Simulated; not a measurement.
# LuZrO3: from a guess to a relaxed structure, part 3 of 3

Where does this trial cell of LuZrO3 go when cell and atoms are let free?

DFT PBE, scalar-relativistic, plane waves, PAW. Earlier steps stand in the parts before.

## 4. Spin check on a coarse mesh

The input, input.yaml:

```yaml
crystal:
  lattice:
    - [4.1314946426, 0.0, 0.0]
    - [0.0, 4.1314946426, 0.0]
    - [0.0, 0.0, 4.1314946426]
  atoms:
    - { symbol: Lu, position: [0.5, 0.5, 0.5] }
    - { symbol: Zr, position: [0.0, 0.0, 0.0], spin: 1.0 }
    - { symbol: O, position: [0.5, 0.0, 0.0] }
    - { symbol: O, position: [0.0, 0.5, 0.0] }
    - { symbol: O, position: [0.0, 0.0, 0.5] }
basis:
  ecutwfc: 420
kpoints:
  mp_grid: { grid: [4, 4, 4] }
hamiltonian:
  xc: pbe
scf:
  occupations: { method: gaussian, width: 0.1 }
  lower_state_search: "off"
output:
  forces: true
  stress: true
  eigenvalues: true
  populations: true
magnetization:
  spin_polarized: true
```

Started as:

```
dft run input.yaml --threads 1 --pin off --max-ram 2560MiB --backend cpu --events-out ev --progress --plain --runs-dir out
```

Output, shortened:

```text
[...]
SCF converged after 17 iterations
Magnetization: 0.4313 μB (27.7157 up, 27.2843 down)
Absolute magnetization: 0.4408 μB (∫|ρ↑−ρ↓|, with the PAW one-centre terms)
Spin contamination: 0.0035 ħ² per cell (⟨S²⟩ above its minimum at these occupations)
[...]
        0.000000       0.518661       0.000000
       -0.000000       0.000000       0.518661
  P = ⅓ Tr σ = 0.5187 GPa (5.187 kbar)
--- Band table (eV; the first three rows and the last of 20) ---
[...]
--- Löwdin populations: 5 sites ---
  site symbol       q [e]    m [muB]
     0     Lu     23.9748     0.3742
     1     Zr     10.8211     0.0366
     2      O      6.6785     0.0046
     3      O      6.6785     0.0046
     4      O      6.6785     0.0046
  spilling = 0.003066 (of n_electrons = 55.000000)
```

Run time: 7.4 s. Hardware: 1 thread of Arm Neoverse V1, shared host; peak memory 0.36 GiB.

By site:

```csv
atom,moment in the atom's sphere (μB),Löwdin electrons
Lu1,0.19,23.97
Zr2,0.01,10.82
O3,0.00,6.68
O4,0.00,6.68
O5,0.00,6.68
```

The Löwdin counts miss 0.17 of the 55 electrons, which the atomic orbitals do not span, so they are no charges.

The same cell is solved with trial moments on Zr. The largest site moment that stays is 0.19 μB and the cell's total 0.43 μB. The workflow keeps spin only above 0.25 μB on a site, so the next run goes without spin, although a moment survived, so a magnetic state may lie a little lower.

## 5. Full relaxation

The end of the coarse run is made exact in the group found at a tolerance of 0.06 Å and reduced to its primitive cell, now 5 atoms.

The input, input.yaml:

```yaml
crystal:
  lattice:
    - [4.1314946426, 0.0, 0.0]
    - [0.0, 4.1314946426, 0.0]
    - [0.0, 0.0, 4.1314946426]
  atoms:
    - { symbol: Lu, position: [0.5, 0.5, 0.5] }
    - { symbol: Zr, position: [0.0, 0.0, 0.0] }
    - { symbol: O, position: [0.5, 0.0, 0.0] }
    - { symbol: O, position: [0.0, 0.5, 0.0] }
    - { symbol: O, position: [0.0, 0.0, 0.5] }
basis:
  ecutwfc: 420
kpoints:
  mp_grid: { grid: [10, 10, 10] }
hamiltonian:
  xc: pbe
scf:
  occupations: { method: gaussian, width: 0.1 }
output:
  forces: true
  stress: true
  eigenvalues: true
relax:
  adjacent_minimum: "off"
  f_tol: 0.01
  max_steps: 80
  cell: { stress_tol: 0.05 }
```

Started as:

```
dft run input.yaml --threads 1 --pin off --max-ram 2560MiB --backend cpu --events-out ev --progress --plain --runs-dir out
```

Output:

```text
Warning: RAYON_NUM_THREADS=1 ignored (pool sized by the plan → 1); use --threads N
[... 10 set-up lines as earlier in the session ...]
Crystal: 5 atoms, lattice volume = 70.522 Å³
Basis set: ecut = 420 eV, 1357 PW (Γ), exchange–correlation on 60×60×60 points (8 copies of the dense FFT grid, shifted against one another)
Bands: 33, of which v1, the nominal top of the filled ones, is band 28 counted from 1 (27 counted from 0)
[... 1 set-up line as earlier in the session ...]
Space group: Pm-3m (ITA 221), of the structure as read, at distance tolerance 4.1e-5 Å
k-points: 56 of 1000
[... 10 set-up lines as earlier in the session ...]
SCF iter   1: F=—  HF=-20624.193493 eV  |F-HF|=—  |Δ(HF+E_count)|=         —  Δρ=3.88e-3  dr2=1.40e-2  ethr=1.77e-3  ⟨swp⟩=6.1  Hψ=16381  notcnv=0  defer=2
automatic band count: the SCF goes on with 38 bands, as 33 were too few: the levels above may hold too much charge
preconditioner: auto → Kerker (q_TF=auto, 2.618 Å⁻¹)  [metal: Δε(μ)=0.017 eV  Ē_g=15.976 eV  σ=0.100 eV  W_gap=0.09  n_scr=18 (ndim 8)  ℏωp=31.6 eV  f_vac=0.000  D(μ)=2.24/eV (n_scr^D=18)]
SCF iter   2: F=—  HF=-20624.187705 eV  |F-HF|=—  |Δ(HF+E_count)|=   5.79e-3  Δρ=1.91e-3  dr2=1.66e-3  ethr=2.55e-5  ⟨swp⟩=2.2  Hψ=4314  notcnv=0  defer=2
SCF iter   3: F=—  HF=-20624.185596 eV  |F-HF|=—  |Δ(HF+E_count)|=   2.11e-3  Δρ=1.26e-3  dr2=1.51e-3  ethr=3.02e-6  ⟨swp⟩=2.7  Hψ=3644  notcnv=0  defer=3
SCF iter   4: F=—  HF=-20624.185250 eV  |F-HF|=—  |Δ(HF+E_count)|=   3.46e-4  Δρ=5.94e-4  dr2=3.84e-4  ethr=2.75e-6  ⟨swp⟩=2.0  Hψ=2572  notcnv=0  defer=3
SCF iter   5: F=—  HF=-20624.185187 eV  |F-HF|=—  |Δ(HF+E_count)|=   6.35e-5  Δρ=2.13e-4  dr2=4.01e-5  ethr=6.98e-7  ⟨swp⟩=2.2  Hψ=3426  notcnv=0  defer=3
SCF iter   6: F=—  HF=-20624.185028 eV  |F-HF|=—  |Δ(HF+E_count)|=   1.58e-4  Δρ=6.36e-5  dr2=2.29e-6  ethr=7.28e-8  ⟨swp⟩=2.9  Hψ=3623  notcnv=0  defer=3
SCF iter   7: F=—  HF=-20624.185030 eV  |F-HF|=—  |Δ(HF+E_count)|=   1.05e-6  Δρ=2.36e-5  dr2=4.50e-7  ethr=4.16e-9  ⟨swp⟩=2.4  Hψ=3466  notcnv=0  defer=3
SCF iter   8: F=—  HF=-20624.185030 eV  |F-HF|=—  |Δ(HF+E_count)|=   4.20e-7  Δρ=8.44e-6  dr2=5.31e-8  ethr=1.82e-10  ⟨swp⟩=10.9  Hψ=12543  notcnv=0
SCF iter   9: F=-20624.185030 eV  HF=-20624.185030 eV  |F-HF|=2.06e-9  |Δ(HF+E_count)|=   8.67e-8  Δρ=2.94e-6  dr2=4.06e-9  ethr=9.65e-11  ⟨swp⟩=5.5  Hψ=8242  notcnv=0
SCF 1 converged in 9 iterations: F = -20624.185030 eV  dr2 = 4.06e-9
relax step   1: F+E_penalty+E_count = -20624.18502986 eV  Δ(F+E_penalty+E_count) = +0.000e0 eV  max|allowed force component| = 5.535e-29 eV/Å  Δτ_max = 0.0000 Å  P = +0.076 GPa  Ω = 70.522 Å³  (9 SCF iters, dr2 threshold 1.00e-7 eV, accepted)
Crystal: 5 atoms, lattice volume = 70.566 Å³
Bands: 38, of which v1, the nominal top of the filled ones, is band 28 counted from 1 (27 counted from 0)
[... 2 set-up lines as earlier in the session ...]
iter 1 solved again at ethr=5.64e-9 eV; its pass at ethr=3.10e-3 eV (dr2=3.10e-6 eV) is discarded
SCF iter   1: F=—  HF=-20624.185046 eV  |F-HF|=—  |Δ(HF+E_count)|=         —  Δρ=6.78e-5  dr2=2.82e-6  ethr=5.64e-9  ⟨swp⟩=3.0  Hψ=10742  notcnv=0
preconditioner: auto → Kerker (q_TF=auto, 2.617 Å⁻¹)  [metal: Δε(μ)=0.029 eV  Ē_g=15.975 eV  σ=0.100 eV  W_gap=0.16  n_scr=18 (ndim 8)  ℏωp=31.6 eV  f_vac=0.000  D(μ)=2.27/eV (n_scr^D=18)]
SCF iter   2: F=—  HF=-20624.184888 eV  |F-HF|=—  |Δ(HF+E_count)|=   1.58e-4  Δρ=3.55e-5  dr2=1.04e-6  ethr=5.13e-9  ⟨swp⟩=2.0  Hψ=3571  notcnv=0
SCF iter   3: F=—  HF=-20624.184888 eV  |F-HF|=—  |Δ(HF+E_count)|=   3.49e-7  Δρ=1.63e-5  dr2=1.96e-7  ethr=1.90e-9  ⟨swp⟩=2.3  Hψ=3607  notcnv=0
SCF iter   4: F=—  HF=-20624.184888 eV  |F-HF|=—  |Δ(HF+E_count)|=   4.56e-8  Δρ=7.75e-6  dr2=2.09e-8  ethr=3.57e-10  ⟨swp⟩=2.1  Hψ=3696  notcnv=0
SCF iter   5: F=-20624.184888 eV  HF=-20624.184888 eV  |F-HF|=4.60e-9  |Δ(HF+E_count)|=   7.77e-9  Δρ=4.32e-6  dr2=7.86e-9  ethr=2.66e-11  ⟨swp⟩=6.2  Hψ=9657  notcnv=0
SCF 2 converged in 5 iterations: F = -20624.184888 eV  dr2 = 7.86e-9
relax step   2: F+E_penalty+E_count = -20624.18488773 eV  Δ(F+E_penalty+E_count) = +1.421e-4 eV  max|allowed force component| = 3.178e-29 eV/Å  Δτ_max = 0.0000 Å  P = -0.027 GPa  Ω = 70.566 Å³  energy of the carried Pulay correction = -1.490e-4 eV  (5 SCF iters, dr2 threshold 1.46e-8 eV, accepted)
Initial wavefunctions: pseudopotential atomic-orbital guess (no wavefunctions were taken with the density)
iter 1 solved again at ethr=3.28e-8 eV; its pass at ethr=3.10e-3 eV (dr2=1.81e-5 eV) is discarded
SCF iter   1: F=—  HF=-20624.185058 eV  |F-HF|=—  |Δ(HF+E_count)|=         —  Δρ=1.98e-5  dr2=6.67e-8  ethr=3.28e-8  ⟨swp⟩=5.8  Hψ=18207  notcnv=0
SCF iter   2: F=—  HF=-20624.184901 eV  |F-HF|=—  |Δ(HF+E_count)|=   1.57e-4  Δρ=6.43e-6  dr2=9.32e-9  ethr=1.21e-10  ⟨swp⟩=3.8  Hψ=5529  notcnv=0
SCF iter   3: F=—  HF=-20624.184901 eV  |F-HF|=—  |Δ(HF+E_count)|=   2.34e-9  Δρ=4.27e-6  dr2=4.34e-9  ethr=1.69e-11  ⟨swp⟩=2.4  Hψ=3231  notcnv=0
SCF iter   4: F=—  HF=-20624.184901 eV  |F-HF|=—  |Δ(HF+E_count)|=   2.38e-9  Δρ=2.62e-6  dr2=2.00e-9  ethr=7.89e-12  ⟨swp⟩=2.1  Hψ=2889  notcnv=0
SCF iter   5: F=—  HF=-20624.184901 eV  |F-HF|=—  |Δ(HF+E_count)|=  9.42e-10  Δρ=5.63e-7  dr2=8.05e-11  ethr=3.64e-12  ⟨swp⟩=2.1  Hψ=3386  notcnv=0
SCF iter   6: F=-20624.184901 eV  HF=-20624.184901 eV  |F-HF|=7.28e-12  |Δ(HF+E_count)|=  2.91e-11  Δρ=4.21e-7  dr2=4.47e-11  ethr=1.00e-12  ⟨swp⟩=6.6  Hψ=10536  notcnv=0
SCF 3 converged in 6 iterations: F = -20624.184901 eV  dr2 = 4.47e-11
relax step   3: F+E_penalty+E_count = -20624.18490088 eV  Δ(F+E_penalty+E_count) = -1.315e-5 eV  max|allowed force component| = 1.565e-29 eV/Å  Δτ_max = 0.0000 Å  P = -0.023 GPa  Ω = 70.566 Å³  stress off target by 2.31e-2 GPa  SCF on the basis re-selected at this cell (its energy is not comparable with the rows above)  (6 SCF iters)
basis re-selected at this cell: Δ(F+E_penalty+E_count) = -1.315e-5 eV, ΔP = +0.004 GPa vs the last step (what re-selecting the basis moved, of the pressure what is left beyond the Pulay correction that the steps carried, after the strain that the cell walked since its last selection, with what the two solves' SCF thresholds leave and, on support functions, any second-order correction that the steps lacked; it is no measure of the basis error at this ecutwfc). This SCF's stress stands 2.31e-2 GPa from its target on what of the cell is left free (relax.cell.stress_tol is 5.00e-2 GPa) and its largest allowed force component is 1.56e-29 eV/Å (relax.f_tol is 1.00e-2 eV/Å): within both
SCF converged after 6 iterations
Free energy (F): -20624.184901 eV
Harris-Foulkes:  -20624.184901 eV  (|F-HF|=7.28e-12)
Internal energy: -20624.173540 eV  (E = F + TS)
E sigma→0 (E₀):  -20624.179221 eV
Entropy (-TS):   -0.011361 eV (-2.272 meV/atom)
Fermi energy:    14.694036 eV
--- Per-component energies (eV) ---
  E_band       = -102.014249
  E_kinetic    = 1275.655485
  E_local      = -8220.004027  (includes V_loc(G=0)·N_el)
  E_nonlocal   = 796.495787
  E_hartree    = 3303.814835
  E_xc         = -602.353887
  E_vxc        = -733.096770  (∫ρ·V_xc dr)
  E_paw        = -10799.209297  (= ΣΔE_a)
  E_vpaw       = 171.297909  (= ΣTr[D̂ρ^β])
  E_aug_tail   = 0.007475  (compensation charges beyond the density's cutoff)
  E_ewald      = -6378.579913
  E_smearing   = -0.011361  (= −TS)
  E_closure    = -0.000000  (closes the sum)
  Σ components = -20624.184901   (vs F -20624.184901, Δ=0.00e0)
--- Forces (eV/Å), atoms counted from 1 ---
  atom   1  Lu     0.00000000     0.00000000    -0.00000000
  atom   2  Zr     0.00000000     0.00000000    -0.00000000
  atom   3  O      0.00000000     0.00000000    -0.00000000
  atom   4  O     -0.00000000     0.00000000     0.00000000
  atom   5  O      0.00000000     0.00000000     0.00000000
  max |Σ_I F_I| component: 2.77e-29 eV/Å
--- Stress (GPa, compression-positive) ---
       -0.023109      -0.000000      -0.000000
       -0.000000      -0.023109       0.000000
       -0.000000       0.000000      -0.023109
  P = ⅓ Tr σ = -0.0231 GPa (-0.231 kbar)
--- Band table (eV; the first three rows and the last of 56) ---
  k-point 0: bands = ["-44.5910", "-35.5339", "-15.1766", "-15.1766", "-15.1766", "-13.7864", "-13.7864", "-13.7864", "-6.0116", "-5.5505", "-5.5505", "6.7045", "6.7045", "6.7045", "6.7238", "6.7238", "6.7238", "6.7347", "8.7051", "8.7051", "8.7051", "9.6705", "9.6705", "9.6705", "10.4102", "10.4102", "10.4102", "12.7735", "13.9484", "13.9484", "13.9484", "14.1172", "14.1172", "17.2080", "17.2080", "17.2080", "18.9613", "18.9613"]
  k-point 1: bands = ["-44.5910", "-35.5335", "-15.1805", "-15.1756", "-15.1756", "-13.8216", "-13.7864", "-13.7864", "-5.9638", "-5.5481", "-5.4767", "6.7054", "6.7054", "6.7074", "6.7226", "6.7247", "6.7247", "6.7343", "8.5682", "8.6836", "8.6836", "9.5643", "9.5643", "9.5724", "10.0312", "10.3879", "10.3879", "13.0599", "14.0035", "14.1773", "14.1773", "14.2311", "14.2757", "17.1056", "17.2625", "17.2625", "18.9634", "19.2823"]
  k-point 2: bands = ["-44.5908", "-35.5325", "-15.1905", "-15.1731", "-15.1731", "-13.9111", "-13.7864", "-13.7864", "-5.8766", "-5.5419", "-5.2394", "6.7064", "6.7064", "6.7157", "6.7197", "6.7284", "6.7284", "6.7331", "8.2280", "8.6297", "8.6297", "9.2039", "9.3064", "9.3064", "9.3376", "10.3491", "10.3491", "13.7367", "14.1645", "14.5597", "14.6727", "14.7636", "14.7636", "16.8244", "17.3814", "17.3814", "18.9689", "19.9736"]
  k-point 55: bands = ["-44.5892", "-35.5214", "-15.2000", "-15.2000", "-15.2000", "-14.1101", "-14.1101", "-14.1101", "-4.4118", "-4.4118", "-4.4118", "6.6470", "6.7199", "6.7199", "6.7199", "6.7300", "6.7300", "6.7300", "6.8378", "6.8378", "6.8378", "6.9344", "6.9344", "7.3833", "10.6449", "10.6449", "10.6449", "15.1757", "15.1757", "15.1757", "15.3954", "16.8283", "16.8283", "18.3780", "18.3780", "18.3780", "21.4875", "21.4875"]
--- Relaxed structure (2 steps of the walk, 2 accepted, 1 SCFs on fresh bases) ---
  F+E_penalty+E_count = -20624.18490088 eV   max|allowed force component| = 1.565e-29 eV/Å   (the final SCF, on the basis selected at the relaxed cell)
  cell:  # Å, volume = 70.5660 Å³
    - [4.132363449982815, 1.6049416203226965e-35, 1.6049416203226965e-35]
    - [3.209883240645393e-35, 4.132363449982815, -1.0030885127016853e-36]
    - [1.6049416203226965e-35, -1.0030885127016853e-36, 4.132363449982815]
  atoms:
    - { symbol: Lu, position: [0.5, 0.5, 0.5] }
    - { symbol: Zr, position: [6.221511913132907e-38, -1.6691861230356585e-38, 5.311046755113458e-39] }
    - { symbol: O, position: [0.5, -3.1866280530680784e-38, -6.069767720129816e-39] }
    - { symbol: O, position: [4.893750224354529e-38, 0.5, 1.5174419300324332e-39] }
    - { symbol: O, position: [3.755668776830184e-38, -1.2898256405275526e-38, 0.5] }
```

Run time: 35 s. Hardware: 1 thread of Arm Neoverse V1, shared host; peak memory 0.44 GiB.

Relaxation path:

```
step  energy from step 1 (eV/cell)  largest force component (eV/Å)  pressure (GPa)  volume (Å³)
   1                        0.0000                          0.0000            0.08        70.52
   2                        0.0001                          0.0000           -0.03        70.57
   3                        0.0001                          0.0000           -0.02        70.57
```

Step 1 is the start. Step 3 repeats the geometry before it on a plane-wave basis chosen anew for that cell, so its energy need not be comparable with the rows above.

|  | before | after | change |
| --- | --- | --- | --- |
| a (Å) | 4.131 | 4.132 | 0.0 % |
| b (Å) | 4.131 | 4.132 | 0.0 % |
| c (Å) | 4.131 | 4.132 | 0.0 % |
| volume (Å³/atom) | 14.10 | 14.11 | +0.1 % |
| shortest distance (Å) | 2.066 | 2.066 | 0.0 % |
| space group (0.01 Å) | Pm-3m | Pm-3m | same |

Forces and stress were held to the start's 48 operations: a distortion of lower symmetry was not tested.

## 6. Changing settings: mp_grid.shift [0.5, 0.5, 0.5], dr2_threshold 1.0e-08

The input, input.yaml:

```yaml
crystal:
  lattice:
    - [4.13236345, 0.0, 0.0]
    - [0.0, 4.13236345, 0.0]
    - [0.0, 0.0, 4.13236345]
  atoms:
    - { symbol: Lu, position: [0.5, 0.5, 0.5] }
    - { symbol: Zr, position: [0.0, 0.0, 0.0] }
    - { symbol: O, position: [0.5, 0.0, 0.0] }
    - { symbol: O, position: [0.0, 0.5, 0.0] }
    - { symbol: O, position: [0.0, 0.0, 0.5] }
basis:
  ecutwfc: 420
kpoints:
  mp_grid: { grid: [10, 10, 10], shift: [0.5, 0.5, 0.5] }
hamiltonian:
  xc: pbe
scf:
  occupations: { method: gaussian, width: 0.1 }
  convergence: { dr2_threshold: 1.0e-08 }
output:
  forces: true
  eigenvalues: true
  stress: true
```

Started as:

```
dft run input.yaml --threads 1 --pin off --max-ram 2560MiB --backend cpu --events-out ev --progress --plain --runs-dir out
```

Output, shortened:

```text
Warning: output.stress: scf.convergence.dr2_threshold = 1e-8 eV is looser than the 5e-10 eV advised for a printed stress (1e-10 eV for each atom of the cell: 5). What an SCF threshold leaves in a stress goes as its square root, and in the free energy as the threshold itself, and one [...]
Warning: RAYON_NUM_THREADS=1 ignored (pool sized by the plan → 1); use --threads N
[...]
[... 3 set-up lines as earlier in the session ...]
[...]
Entropy (-TS):   -0.011675 eV (-2.335 meV/atom)
Fermi energy:    14.707311 eV
[...]
--- Forces (eV/Å), atoms counted from 1 ---
  atom   1  Lu     0.00000000     0.00000000     0.00000000
  atom   2  Zr     0.00000000    -0.00000000     0.00000000
  atom   3  O     -0.00000000    -0.00000000    -0.00000000
  atom   4  O      0.00000000     0.00000000    -0.00000000
  atom   5  O      0.00000000    -0.00000000     0.00000000
[...]
--- Stress (GPa, compression-positive) ---
        0.013458       0.000000       0.000000
        0.000000       0.013458       0.000000
        0.000000       0.000000       0.013458
  P = ⅓ Tr σ = 0.0135 GPa (0.135 kbar)
--- Band table (eV; the first three rows and the last of 35) ---
[...]
```

Run time: 8.1 s. Hardware: 1 thread of Arm Neoverse V1, shared host; peak memory 0.39 GiB.

```csv
run,ending,energy change,pressure (GPa),gap (eV),force (eV/Å),cycles,time
step 5,converged,0,0.0,0.00,0.00,-,35 s
variant,converged,+0.1 meV/atom,0.0,0.00,0.00,9,8.1 s
```

Changing the k-point mesh and convergence setting hardly moves the energy: +0.1 meV/atom.

## 7. Summary of results

What follows sums up all 3 parts. Changes of volume or cell count from the first structure of part 1.

| quantity | value |
| --- | --- |
| symmetry at the end (tolerance 0.05 Å) | space group Pm-3m (No. 221) |
| conventional cell | a = 4.132 Å, b = 4.132 Å, c = 4.132 Å, α = 90.00°, β = 90.00°, γ = 90.00° |
| volume | 14.11 Å³/atom |
| energy over the elements (uncorrected; H, N, O, F and Cl as molecules) | -2.60 eV/atom |
| gap on the mesh | none (metal) |

In words: The symmetry goes from space group Fm-3m (No. 225) to space group Pm-3m (No. 221), and the volume per atom shrinks by 11.2 % from the first guess. A negative formation energy is needed for stability but isn't enough; other structures and compounds were not set against it here. No finished test with a distortion of lower symmetry is shown, so the end may be a saddle point. The runs treat Lu without spin-orbit coupling. Some metallic runs here have no spin polarisation while others do, so their energies compare only roughly. Other magnetic orders were not searched.
